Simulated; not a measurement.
# SnAu: the cost of one run

Computed with an electronic-structure code (DFT PBEsol, scalar-relativistic, plane waves, PAW, unless a step's input says otherwise).

The COD entry's cell or inner coordinates are ideal or old and differ from later refinements, so a difference from it is no clean test against experiment.

2 further runs of the same task are left out: 2 set aside as unsound or not needed. Runs told in other sessions of the task aren't counted.

### Step 1. The system as given

Symmetry: P6_3/mmc, No. 194, hexagonal system. The conventional cell has a = 4.335 Å, b = 4.335 Å, c = 5.553 Å, α = 90.00°, β = 90.00°, γ = 120.00°. Around Sn (site symmetry -6m2) lie 6 Au at 2.86 Å. Around Au (site symmetry -3m) lie 2 Au at 2.78 Å and 6 Sn at 2.86 Å.

Coordinates:

```
CELL_PARAMETERS angstrom
-2.16756 -3.75433 0.00000
2.16756 -3.75433 0.00000
0.00000 0.00000 11.10575
ATOMIC_POSITIONS crystal
Sn 0.66667 0.66667 0.12500
Sn 0.66667 0.66667 0.62500
Sn 0.33333 0.33333 0.37500
Sn 0.33333 0.33333 0.87500
Au 0.00000 0.00000 0.00000
Au 0.00000 0.00000 0.50000
Au 0.00000 0.00000 0.25000
Au 0.00000 0.00000 0.75000
```

It is built from the cell relaxed beforehand with the same method (22.59 Å³/atom).

### Step 2. The reference cell

The cell is repeated 2 times, 8 atoms in all. The reference gives a free energy of -75829.1003 eV, pressure -0.08 GPa, largest force 0.000 eV/Å and gap on the mesh none (metal). It was computed beforehand with the settings of the runs below.

### Step 3. Next: rigid cleavage

The cut lies on the cell's a–b face, a (0 0 1) plane of area 16.28 Å², between layers 1.39 Å apart (Au below, Sn above); the cell is 11.1 Å thick. Vector c is lengthened by d along the normal with the atoms' Cartesian places fixed: one unrelaxed cut per cell.

### Step 4. At d = 1.00 Å

input.yaml reads:

```yaml
crystal:
  lattice:
    - [-2.1675611612, -3.7543260596, 0.0]
    - [2.1675611611, -3.7543260597, 0.0]
    - [0.0, 0.0, 12.105750024]
  atoms:
    - { symbol: Sn, position: [0.6666666667, 0.6666666667, 0.0573371642] }
    - { symbol: Sn, position: [0.6666666667, 0.6666666667, 0.5160344775] }
    - { symbol: Sn, position: [0.3333333333, 0.3333333333, 0.2866858208] }
    - { symbol: Sn, position: [0.3333333333, 0.3333333333, 0.7453831342] }
    - { symbol: Au, position: [1.0, 1.0, 0.8600574625] }
    - { symbol: Au, position: [1.0, 1.0, 0.4013601492] }
    - { symbol: Au, position: [1.0, 1.0, 0.1720114925] }
    - { symbol: Au, position: [1.0, 1.0, 0.6307088058] }
basis:
  ecutwfc: 420
kpoints:
  mp_grid: { grid: [12, 12, 5] }
hamiltonian:
  xc: pbesol
scf:
  occupations: { method: gaussian, width: 0.15 }
output:
  forces: true
  stress: true
  eigenvalues: true
```

Launch:

```bash
$ dft run input.yaml --threads 2 --pin off --max-ram 5120MiB --backend cpu --events-out ev --progress --plain --runs-dir out
```

**Question.** How long does this run take on 2 threads of Arm Neoverse V1, shared host, and how much memory does it need?

About 69 s, with a peak of 1.1 GiB.
